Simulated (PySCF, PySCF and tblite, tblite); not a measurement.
# C₅H₅FO: telling isomers apart by computed NMR, part 3 of 3

PySCF and tblite. Atoms count from 0. Earlier steps stand in the parts before.

### 19 Shieldings, isomer E, conformer 1: KT3/pcSseg-1 in water

The job: settings as JSON, then the geometry in Å.

```
{"job": {"xc": "KT3", "basis": "pcSseg-1", "solvent": "water", "kind": "nmr", "pop": false}, "charge": 0, "multiplicity": 1}
C     -1.738254    -0.215055     0.090784
C     -0.285117     0.079738    -0.019646
C      0.337101     1.247390    -0.348006
O      1.675659     1.114519    -0.337156
C      1.953901    -0.154928     0.001658
C      0.788170    -0.826403     0.205396
F      0.662513    -2.112133     0.555379
H     -1.978090    -0.548159     1.099518
H     -2.321612     0.671747    -0.139680
H     -2.013867    -1.012931    -0.597214
H     -0.058746     2.210325    -0.601760
H      2.979540    -0.454796     0.064700
```

Output:

```text
coarse grid: 10704 points
cycle   1  E = -373.7050778897  dE =  1.151e+00  |g| = 7.193e-01  |ddm| = 3.333e+00
cycle   2  E = -373.5504114752  dE =  1.547e-01  |g| = 1.180e+00  |ddm| = 1.708e+00
cycle   3  E = -373.7891929543  dE = -2.388e-01  |g| = 2.076e-01  |ddm| = 1.148e+00
cycle   4  E = -373.7978367251  dE = -8.644e-03  |g| = 7.058e-02  |ddm| = 2.115e-01
cycle   5  E = -373.7988405507  dE = -1.004e-03  |g| = 2.539e-02  |ddm| = 7.831e-02
cycle   6  E = -373.7989958161  dE = -1.553e-04  |g| = 4.064e-03  |ddm| = 2.431e-02
cycle   7  E = -373.7989984938  dE = -2.678e-06  |g| = 2.200e-03  |ddm| = 5.147e-03
final grid: 105712 points
cycle   8  E = -373.8711663999  dE = -1.708e-04  |g| = 2.726e-02  |ddm| = 7.996e-02
cycle   9  E = -373.8708436426  dE =  3.228e-04  |g| = 5.164e-02  |ddm| = 6.620e-02
cycle  10  E = -373.8712748367  dE = -4.312e-04  |g| = 4.686e-03  |ddm| = 4.639e-02
cycle  11  E = -373.8712797667  dE = -4.930e-06  |g| = 7.839e-04  |ddm| = 4.062e-03
cycle  12  E = -373.8712798725  dE = -1.058e-07  |g| = 1.499e-04  |ddm| = 7.830e-04
cycle  13  E = -373.8712798759  dE = -3.358e-09  |g| = 8.895e-05  |ddm| = 1.753e-04
cycle  14  E = -373.8712798778  dE = -1.951e-09  |g| = 1.805e-05  |ddm| = 8.155e-05
cycle  15  E = -373.8712798779  dE = -7.481e-11  |g| = 6.142e-06  |ddm| = 1.841e-05
converged SCF energy = -373.8712798779

GIAO shielding tensors (ppm)
atom      isotropic    diamagn.    paramagn.     s11        s22        s33       span
  0 C      175.609     245.285     -69.676    162.717    177.521    186.589     23.872
  1 C       74.139     263.100    -188.961     11.013     57.829    153.575    142.562
  2 C       52.541     251.712    -199.170     -6.598     60.570    103.652    110.250
  3 O       83.378     396.920    -313.542    -48.587     19.196    279.525    328.112
  4 C       63.009     256.181    -193.172     15.081     56.794    117.152    102.071
  5 C       29.738     250.831    -221.093    -17.288     37.158     69.343     86.630
  6 F      347.472     475.317    -127.845    282.708    312.329    447.379    164.672
  7 H       29.425      28.466       0.959     24.906     27.599     35.769     10.863
  8 H       29.466      28.839       0.627     24.675     28.327     35.395     10.720
  9 H       29.424      28.456       0.967     24.905     27.605     35.760     10.855
 10 H       24.459      32.173      -7.713     21.491     25.806     26.080      4.588
 11 H       24.223      30.215      -5.992     21.915     25.210     25.543      3.628
```

Wall time 8.7 s (1 thread of Arm Neoverse V2, shared host).

This run: HOMO -5.55 eV, LUMO -0.60 eV; dipole 1.39 D.

### 20 Single-point energy, isomer E, conformer 1: PBE0/def2-SVP in water

Changed since step 19:

```diff
@@ -1,2 +1,2 @@
-{"job": {"xc": "KT3", "basis": "pcSseg-1", "solvent": "water", "kind": "nmr", "pop": false}, "charge": 0, "multiplicity": 1}
+{"job": {"xc": "PBE0", "basis": "def2-SVP", "solvent": "water", "kind": "sp"}, "charge": 0, "multiplicity": 1}
 C     -1.738254    -0.215055     0.090784
```

Output:

```text
coarse grid: 10704 points
cycle   1  E = -367.7936327920  dE =  1.278e+00  |g| = 5.215e-01  |ddm| = 3.883e+00
cycle   2  E = -367.7632454712  dE =  3.039e-02  |g| = 6.738e-01  |ddm| = 9.634e-01
cycle   3  E = -367.8425490918  dE = -7.930e-02  |g| = 9.107e-02  |ddm| = 5.551e-01
cycle   4  E = -367.8439460563  dE = -1.397e-03  |g| = 4.095e-02  |ddm| = 1.054e-01
cycle   5  E = -367.8443145558  dE = -3.685e-04  |g| = 8.410e-03  |ddm| = 4.258e-02
cycle   6  E = -367.8443297800  dE = -1.522e-05  |g| = 2.369e-03  |ddm| = 9.831e-03
cycle   7  E = -367.8443310152  dE = -1.235e-06  |g| = 5.278e-04  |ddm| = 2.562e-03
final grid: 105712 points
cycle   8  E = -367.9017226358  dE = -2.029e-05  |g| = 9.892e-03  |ddm| = 2.734e-02
cycle   9  E = -367.9016985962  dE =  2.404e-05  |g| = 1.510e-02  |ddm| = 1.897e-02
cycle  10  E = -367.9017422879  dE = -4.369e-05  |g| = 1.547e-03  |ddm| = 1.173e-02
cycle  11  E = -367.9017428316  dE = -5.437e-07  |g| = 2.448e-04  |ddm| = 1.495e-03
cycle  12  E = -367.9017428435  dE = -1.196e-08  |g| = 7.796e-05  |ddm| = 3.474e-04
cycle  13  E = -367.9017428448  dE = -1.245e-09  |g| = 1.579e-05  |ddm| = 8.463e-05
cycle  14  E = -367.9017428448  dE = -5.639e-11  |g| = 5.475e-06  |ddm| = 2.096e-05
converged SCF energy = -367.9017428448
```

Run time: 4.3 s. Hardware: 1 thread of Arm Neoverse V2, shared host.

This run: HOMO -6.61 eV, LUMO 0.43 eV; dipole 1.41 D.

### 21 Averages, isomer E: properties at KT3/pcSseg-1 in water

The job: settings as JSON, then the geometry in Å.

```
{"job": {"study": "conf", "smiles": "Cc1cocc1F", "search": {"seed": 9350, "n_embed": 45, "ff_keep": 10, "window": 2.5, "nmax": 6, "temps": [250, 298.15, 350], "t_ref": 298.15, "order": 0.001}, "level": {"nmr": {"xc": "KT3", "basis": "pcSseg-1", "solvent": "water"}, "sp": {"xc": "PBE0", "basis": "def2-SVP", "solvent": "water"}}, "kind": "conf"}, "charge": 0, "multiplicity": 1}
C     -1.738254    -0.215055     0.090784
C     -0.285117     0.079738    -0.019646
C      0.337101     1.247390    -0.348006
O      1.675659     1.114519    -0.337156
C      1.953901    -0.154928     0.001658
C      0.788170    -0.826403     0.205396
F      0.662513    -2.112133     0.555379
H     -1.978090    -0.548159     1.099518
H     -2.321612     0.671747    -0.139680
H     -2.013867    -1.012931    -0.597214
H     -0.058746     2.210325    -0.601760
H      2.979540    -0.454796     0.064700
```

Output:

```text
conformer  sym    E(xTB)   E(DFT)   G(298.15 K)  weight  dipole/D
    1     Cs      0.000    0.000    0.000   1.0000    1.412

mean shielding (ppm) by class
class atoms           250 K   298.15 K      350 K
  0 C  0            175.609    175.609    175.609
  1 C  1             74.139     74.139     74.139
  2 C  2             52.541     52.541     52.541
  3 O  3             83.378     83.378     83.378
  4 C  4             63.009     63.009     63.009
  5 C  5             29.738     29.738     29.738
  6 F  6            347.472    347.472    347.472
  7 H  7,8,9         29.438     29.438     29.438
  8 H  10            24.459     24.459     24.459
  9 H  11            24.223     24.223     24.223
```

The search (ETKDG and KDG, MMFF94s, GFN2-xTB) embedded 45 structures, kept 1 distinct ones after the force field and 1 after xTB; 1 was carried on (window 2.5 kcal/mol at the search's own energies). Energies: PBE0/def2-SVP in water with D3(BJ).

The conformers at 298 K:

```
no.  group  mirror pair  ΔE xTB  ΔE DFT    ΔG  weight (%)  μ (D)     A, B, C (GHz)
  1     Cs           no    0.00    0.00  0.00       100.0   1.41  3.77, 3.20, 1.75
```

Energies in kcal/mol. ΔG holds xTB vibrations and rotation, symmetry numbers and mirror pairs.

Shifts against references run at the same level ($^{1}$H TMS 31.74, $^{13}$C TMS 185.6 ppm of shielding), by class of atoms, at 298 K:

```csv
atoms,environment,average
C5,aromatic carbon bearing fluorine,155.8
C2,aromatic CH next to the ring oxygen,133.0
C4,aromatic CH next to the ring oxygen,122.6
C1,substituted aromatic carbon,111.4
C0,methyl carbon on an aromatic ring,10.0
H11,hydrogen on an aromatic CH next to the ring oxygen,7.52
H10,hydrogen on an aromatic CH next to the ring oxygen,7.28
"H7, H8, H9",hydrogen on a methyl carbon on an aromatic ring,2.30
O3,aromatic ring oxygen,83.4 (σ)
F6,aryl fluorine,347.5 (σ)
```

Effective distances for nuclear Overhauser effects, ⟨r⁻⁶⟩^(−1/6) over all pairs of two classes (Å): H7···H10 3.18.

### 22 Shieldings, isomer D, conformer 1: B97-D/pcSseg-1 in dichloromethane

The job: settings as JSON, then the geometry in Å.

```
{"job": {"xc": "B97-D", "basis": "pcSseg-1", "solvent": "dichloromethane", "kind": "nmr", "pop": false}, "charge": 0, "multiplicity": 1}
C      1.920659     0.175213    -0.020443
C      0.437976     0.078702    -0.009440
C     -0.393115    -1.000386     0.067443
C     -1.701675    -0.460728     0.035070
F     -2.840571    -1.159631     0.087382
C     -1.587062     0.891165    -0.058278
O     -0.280780     1.217970    -0.085094
H      2.267017     0.776398     0.818974
H      2.261762     0.653115    -0.937613
H      2.353242    -0.817752     0.047997
H     -0.126664    -2.033601     0.137250
H     -2.309592     1.678848    -0.109273
```

Output:

```text
coarse grid: 10704 points
cycle   1  E = -368.1472885117  dE =  1.108e+00  |g| = 6.997e-01  |ddm| = 3.335e+00
cycle   2  E = -368.0066278672  dE =  1.407e-01  |g| = 1.135e+00  |ddm| = 1.322e+00
cycle   3  E = -368.2273470667  dE = -2.207e-01  |g| = 2.274e-01  |ddm| = 8.516e-01
cycle   4  E = -368.2377796613  dE = -1.043e-02  |g| = 6.179e-02  |ddm| = 1.975e-01
cycle   5  E = -368.2384680242  dE = -6.884e-04  |g| = 2.524e-02  |ddm| = 6.536e-02
cycle   6  E = -368.2386202480  dE = -1.522e-04  |g| = 4.650e-03  |ddm| = 2.516e-02
cycle   7  E = -368.2386242257  dE = -3.978e-06  |g| = 2.178e-03  |ddm| = 5.378e-03
final grid: 105712 points
cycle   8  E = -368.2955533658  dE = -7.427e-05  |g| = 1.956e-02  |ddm| = 4.774e-02
cycle   9  E = -368.2954101629  dE =  1.432e-04  |g| = 3.593e-02  |ddm| = 3.942e-02
cycle  10  E = -368.2956127983  dE = -2.026e-04  |g| = 1.668e-03  |ddm| = 2.711e-02
cycle  11  E = -368.2956131961  dE = -3.977e-07  |g| = 8.102e-04  |ddm| = 1.678e-03
cycle  12  E = -368.2956133319  dE = -1.358e-07  |g| = 2.659e-04  |ddm| = 7.921e-04
cycle  13  E = -368.2956133485  dE = -1.659e-08  |g| = 4.340e-05  |ddm| = 2.274e-04
cycle  14  E = -368.2956133487  dE = -2.116e-10  |g| = 2.971e-05  |ddm| = 5.826e-05
converged SCF energy = -368.2956133487

GIAO shielding tensors (ppm)
atom      isotropic    diamagn.    paramagn.     s11        s22        s33       span
  0 C      164.846     246.152     -81.305    152.916    156.068    185.556     32.640
  1 C       30.628     259.026    -228.398    -33.012     29.273     95.624    128.636
  2 C       81.211     255.389    -174.178     15.219     80.382    148.032    132.813
  3 C       20.754     256.055    -235.301    -28.631     27.892     63.002     91.633
  4 F      344.073     471.754    -127.682    284.820    309.893    437.505    152.685
  5 C       57.408     253.672    -196.265      5.909     55.285    111.029    105.120
  6 O       62.035     399.286    -337.251    -79.135     11.342    253.897    333.032
  7 H       29.323      27.995       1.328     25.308     27.335     35.325     10.017
  8 H       29.322      27.985       1.338     25.311     27.329     35.328     10.017
  9 H       29.509      28.937       0.572     25.004     28.868     34.654      9.650
 10 H       25.608      33.204      -7.596     23.605     25.885     27.334      3.729
 11 H       24.410      30.232      -5.822     22.156     25.344     25.729      3.573
```

Wall time 8.2 s (1 thread of Arm Neoverse V2, shared host).

In short: HOMO -5.34 eV, LUMO -0.57 eV; dipole 2.03 D.

### 23 Boltzmann average, isomer D: properties at B97-D/pcSseg-1 in dichloromethane

The job: settings as JSON, then the geometry in Å.

```
{"job": {"study": "conf", "smiles": "Cc1cc(F)co1", "search": {"seed": 9350, "n_embed": 45, "ff_keep": 10, "window": 2.5, "nmax": 6, "temps": [250, 298.15, 350], "t_ref": 298.15, "order": 0.001}, "level": {"nmr": {"xc": "B97-D", "basis": "pcSseg-1", "solvent": "dichloromethane"}, "change": "B97-D/pcSseg-1; solvent dichloromethane"}, "kind": "conf"}, "charge": 0, "multiplicity": 1}
C      1.920659     0.175213    -0.020443
C      0.437976     0.078702    -0.009440
C     -0.393115    -1.000386     0.067443
C     -1.701675    -0.460728     0.035070
F     -2.840571    -1.159631     0.087382
C     -1.587062     0.891165    -0.058278
O     -0.280780     1.217970    -0.085094
H      2.267017     0.776398     0.818974
H      2.261762     0.653115    -0.937613
H      2.353242    -0.817752     0.047997
H     -0.126664    -2.033601     0.137250
H     -2.309592     1.678848    -0.109273
```

Output:

```text
conformer  sym    E(xTB)   E(DFT)   G(298.15 K)  weight  dipole/D
    1     Cs      0.000    0.000    0.000   1.0000    2.031

mean shielding (ppm) by class
class atoms           250 K   298.15 K      350 K
  0 C  0            164.846    164.846    164.846
  1 C  1             30.628     30.628     30.628
  2 C  2             81.211     81.211     81.211
  3 C  3             20.755     20.755     20.755
  4 F  4            344.073    344.073    344.073
  5 C  5             57.408     57.408     57.408
  6 O  6             62.035     62.035     62.035
  7 H  7,8,9         29.385     29.385     29.385
  8 H  10            25.608     25.608     25.608
  9 H  11             24.41      24.41      24.41
```

Against the first level, at 298 K (shieldings, ppm; largest changes first):

```
     atoms  KT3/pcSseg-1 in water  B97-D/pcSseg-1 in dichloromethane  change
        C3                   30.1                               20.8    -9.4
        C1                   39.2                               30.6    -8.5
        C2                   88.8                               81.2    -7.6
        C5                   64.9                               57.4    -7.5
        O6                   68.5                               62.0    -6.5
        C0                  168.1                              164.8    -3.2
        F4                  342.7                              344.1    +1.4
       H11                  24.23                              24.41   +0.18
       H10                  25.49                              25.61   +0.12
H7, H8, H9                  29.28                              29.39   +0.11
```

Weights: from PBE0/def2-SVP in water energies 1: 100 %; from B97-D/pcSseg-1 in dichloromethane energies 1: 100 % (with a dispersion term where the level has one and the same thermal terms, so they don't follow from the SCF energies alone).

### 24 Which isomer fits the signals?

The job: settings as JSON, then the geometry in Å.

```
{"job": {"study": "set", "relation": "regioisomers", "members": [{"smiles": "[CH3:1][c:2]1[cH:3][cH:4][o:5][c:6]1[F:7]"}, {"smiles": "[CH3:1][c:2]1[o:3][cH:4][cH:5][c:6]1[F:7]"}, {"smiles": "[CH3:1][c:2]1[cH:3][cH:4][c:5]([F:6])[o:7]1"}, {"smiles": "[CH3:1][c:2]1[cH:3][c:4]([F:5])[cH:6][o:7]1"}, {"smiles": "[CH3:1][c:2]1[cH:3][o:4][cH:5][c:6]1[F:7]"}], "charge": 0, "search": {"seed": 9350, "n_embed": 45, "ff_keep": 10, "window": 2.5, "nmax": 6, "temps": [250, 298.15, 350], "t_ref": 298.15, "order": 0.001}, "level": {"nmr": {"xc": "KT3", "basis": "pcSseg-1", "solvent": "water"}, "sp": {"xc": "PBE0", "basis": "def2-SVP", "solvent": "water"}}, "dp4": {"C": [1.5, 10], "H": [0.15, 10]}, "second_levels": [{"nmr": {"xc": "B97-D", "basis": "pcSseg-1", "solvent": "dichloromethane"}, "wide": true, "change": "B97-D/pcSseg-1; solvent dichloromethane"}], "kind": "set"}, "charge": 0, "multiplicity": 1}
C     -1.744717    -0.130122    -0.136180
C     -0.271413     0.042491    -0.018969
C      0.728191    -0.972992     0.047085
C      1.924977    -0.341473     0.149076
O      1.758193     0.998691     0.152188
C      0.439039     1.199026     0.050720
F      0.028850     2.464918     0.033057
H     -2.125813    -0.701560     0.708797
H     -2.235923     0.838994    -0.158461
H     -1.989497    -0.672800    -1.047961
H      0.556024    -2.029079     0.020270
H      2.929540    -0.704766     0.224057
```

Output:

```text
isomer  G rel   conformers  SMILES
A     2.494      1   Cc1ccoc1F
B     2.740      1   Cc1occc1F
C     0.000      1   Cc1ccc(F)o1
D     2.755      1   Cc1cc(F)co1
E     5.040      1   Cc1cocc1F

signals of isomer D at the second level: probabilities [0.0, 0.0, 0.0, 1.0, 0.0]
```

The 5 candidates (regioisomers), with energies and dipoles from their ensembles above, at 298 K; shieldings at KT3/pcSseg-1 in water:

```csv
isomer,SMILES,conformers,ΔE,ΔG,μ rms (D)
A,Cc1ccoc1F,1,2.40,2.49,2.24
B,Cc1occc1F,1,2.81,2.74,1.07
C,Cc1ccc(F)o1,1,0.00,0.00,2.36
D,Cc1cc(F)co1,1,2.89,2.75,2.11
E,Cc1cocc1F,1,5.08,5.04,1.41
```

Energies in kcal/mol.

The signals of isomer D, computed at a second level (B97-D/pcSseg-1 in dichloromethane), stand in for a spectrum. The test takes 5 C values, 5 H values (hydrogens on carbon alone). Each candidate's shieldings are matched to them as sorted lists by a straight-line fit, or by a shift alone where signals are few or close (slope 1; a small slope inflates the errors), and the errors are weighed by Student-t tails (C: width 1.5 ppm, H: width 0.15 ppm).

```csv
candidate,C slope,C mean error,C largest,H slope,H mean error,H largest,P(C),P(H),P(all)
A,0.94,5.2,11.8,1.03,0.16,0.41,0.0,0.1,0.0
B,0.94,7.4,14.6,1.01,0.08,0.20,0.0,6.6,0.0
C,0.94,7.1,11.3,0.79,0.08,0.20,0.0,7.0,0.0
D,0.96,0.3,0.8,1.01,0.01,0.03,100.0,86.3,100.0
E,0.96,7.7,15.3,1.14,0.23,0.56,0.0,0.0,0.0
```

Errors in ppm, probabilities in per cent.

### 25 Summary of results

The summary covers parts 1 to 3.

| quantity | value |
| --- | --- |
| conformers, isomer A | 1; the first in weight is no. 1 (Cs), 100 % at 298 K |
| root-mean-square dipole, isomer A | 2.24 D |
| averaged $^{13}$C shifts, isomer A (KT3/pcSseg-1 in water) | 156.1, 126.2, 111.0, 92.6, 11.0 ppm |
| averaged $^{1}$H shifts, isomer A (KT3/pcSseg-1 in water) | 7.07, 6.57, 2.23 ppm |
| conformers, isomer B | 1; the first in weight is no. 1 (Cs), 100 % at 298 K |
| root-mean-square dipole, isomer B | 1.07 D |
| averaged $^{13}$C shifts, isomer B (KT3/pcSseg-1 in water) | 151.2, 132.5, 132.3, 99.8, 13.2 ppm |
| averaged $^{1}$H shifts, isomer B (KT3/pcSseg-1 in water) | 7.35, 6.50, 2.49 ppm |
| conformers, isomer C | 1; the first in weight is no. 1 (Cs), 100 % at 298 K |
| root-mean-square dipole, isomer C | 2.36 D |
| averaged $^{13}$C shifts, isomer C (KT3/pcSseg-1 in water) | 157.7, 138.2, 104.7, 81.4, 17.1 ppm |
| averaged $^{1}$H shifts, isomer C (KT3/pcSseg-1 in water) | 6.24, 5.57, 2.44 ppm |
| conformers, isomer D | 1; the first in weight is no. 1 (Cs), 100 % at 298 K |
| root-mean-square dipole, isomer D | 2.11 D |
| averaged $^{13}$C shifts, isomer D (KT3/pcSseg-1 in water) | 155.5, 146.4, 120.6, 96.8, 17.5 ppm |
| averaged $^{1}$H shifts, isomer D (KT3/pcSseg-1 in water) | 7.51, 6.25, 2.46 ppm |
| conformers, isomer E | 1; the first in weight is no. 1 (Cs), 100 % at 298 K |
| root-mean-square dipole, isomer E | 1.41 D |
| averaged $^{13}$C shifts, isomer E (KT3/pcSseg-1 in water) | 155.8, 133.0, 122.6, 111.4, 10.0 ppm |
| averaged $^{1}$H shifts, isomer E (KT3/pcSseg-1 in water) | 7.52, 7.28, 2.30 ppm |
| lowest in free energy | isomer C |
| signals of D (B97-D/pcSseg-1 in dichloromethane) | best fit D, 100 % |

The search found one conformer for isomer A in the window, so the averages are its own values. The search found one conformer for isomer B in the window, so the averages are its own values. The search found one conformer for isomer C in the window, so the averages are its own values. The search found one conformer for isomer D in the window, so the averages are its own values. The search found one conformer for isomer E in the window, so the averages are its own values. Between KT3/pcSseg-1 in water and B97-D/pcSseg-1 in dichloromethane, C3 of isomer D changes most, by 9.4 ppm of raw shielding. The test names the right isomer, D, with 100 %. The stand-in spectrum is computed, so it shares geometries and errors with the candidates; a measured one would test harder.
